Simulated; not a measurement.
# Ta2Ni: a trial structure relaxed

Aim: relax Ta2Ni from this start, cubic Laves (C15) type (Fd-3m, No. 227), and see where it ends.

Method: DFT PBE, scalar-relativistic, plane waves, PAW.

### 1 Starting point

Symmetry: Fd-3m, No. 227, cubic system. The conventional cell has a = 7.319 Å, b = 7.319 Å, c = 7.319 Å, α = 90.00°, β = 90.00°, γ = 90.00°. Around Ta (site symmetry -3m) lie 6 Ta at 2.59 Å. Ni (site symmetry -43m) has 12 Ta at 3.03 Å and 4 Ni at 3.17 Å as nearest neighbours.

Structure file:

```
Ta Ni
1.0
     0.00000    3.65946    3.65946
     3.65946    0.00000    3.65946
     3.65946    3.65946    0.00000
Ta Ni
4 2
Cartesian
  4.5743 4.5743 4.5743
  4.5743 2.7446 2.7446
  2.7446 2.7446 4.5743
  2.7446 4.5743 2.7446
  0.0000 0.0000 0.0000
  1.8297 1.8297 1.8297
```

### 2 A first look at the start

The input, input.yaml:

```yaml
crystal:
  lattice:
    - [0.0, 3.6594633205, 3.6594633205]
    - [3.6594633205, 0.0, 3.6594633205]
    - [3.6594633205, 3.6594633205, 0.0]
  atoms:
    - { symbol: Ta, position: [0.625, 0.625, 0.625] }
    - { symbol: Ta, position: [0.125, 0.625, 0.625] }
    - { symbol: Ta, position: [0.625, 0.625, 0.125] }
    - { symbol: Ta, position: [0.625, 0.125, 0.625] }
    - { symbol: Ni, position: [0.0, 0.0, 0.0], spin: 2.0 }
    - { symbol: Ni, position: [0.25, 0.25, 0.25], spin: 2.0 }
basis:
  ecutwfc: 420
kpoints:
  mp_grid: { grid: [4, 4, 4] }
hamiltonian:
  xc: pbe
scf:
  occupations: { method: gaussian, width: 0.1 }
  lower_state_search: "off"
output:
  forces: true
  stress: true
  eigenvalues: true
  populations: true
magnetization:
  spin_polarized: true
```

Command:

```bash
$ dft run input.yaml --threads 1 --pin off --max-ram 2560MiB --backend cpu --events-out ev --progress --plain --runs-dir out
```

The program printed, shortened:

```text
[...]
SCF converged after 20 iterations
Magnetization: -0.0000 μB (44.0000 up, 44.0000 down)
Absolute magnetization: 0.0000 μB (∫|ρ↑−ρ↓|, with the PAW one-centre terms)
Spin contamination: 0.0000 ħ² per cell (⟨S²⟩ above its minimum at these occupations)
Per-site moments (μB) at R_I (Å): [(-2.1858618188354115e-6, 1.0673979233894584), (-2.1858618188996132e-6, 1.0673979233894584), (-2.1858618189325074e-6, 1.0673979233894584), (-2.1858618187671606e-6, 1.0673979233894584), (-5.171168029870325e-6, 1.2516350104671794), (-5.1711680291316904e-6, [...]
Free energy (F): -51404.248420 eV
[...]
E sigma→0 (E₀):  -51404.224013 eV
Entropy (-TS):   -0.048814 eV (-8.136 meV/atom)
[...]
  atom   4  Ta     0.00000000    -0.00000000    -0.00000000
  atom   5  Ni    -0.00000000     0.00000000    -0.00000000
  atom   6  Ni     0.00000000     0.00000000     0.00000000
[...]
--- Stress (GPa, compression-positive) ---
       12.694603      -0.000000       0.000000
       -0.000000      12.694603      -0.000000
        0.000000       0.000000      12.694603
  P = ⅓ Tr σ = 12.6946 GPa (126.946 kbar)
--- Band table (eV; the first three rows and the last of 16) ---
[...]
--- Löwdin populations: 6 sites ---
  site symbol       q [e]    m [muB]
     0     Ta     13.0557    -0.0000
     1     Ta     13.0557    -0.0000
     2     Ta     13.0557    -0.0000
     3     Ta     13.0557    -0.0000
     4     Ni     17.5589    -0.0000
     5     Ni     17.5589    -0.0000
  spilling = 0.007492 (of n_electrons = 88.000000)
```

Run time: 17 s. Hardware: 1 thread of Arm Neoverse V1, shared host; peak memory 0.41 GiB.

Per atom:

```
atom  Löwdin electrons
 Ta1             13.06
 Ta2             13.06
 Ta3             13.06
 Ta4             13.06
 Ni5             17.56
 Ni6             17.56
```

The Löwdin counts miss 0.66 of the 88 electrons, which the atomic orbitals do not span, so they are no charges.

From the probe: pressure 12.7 GPa, largest force 0.00 eV/Å, gap on this mesh none (metal). Stress or forces are large, so a loose relaxation on a coarse mesh comes first.

(Continued in part 2 of 3.)
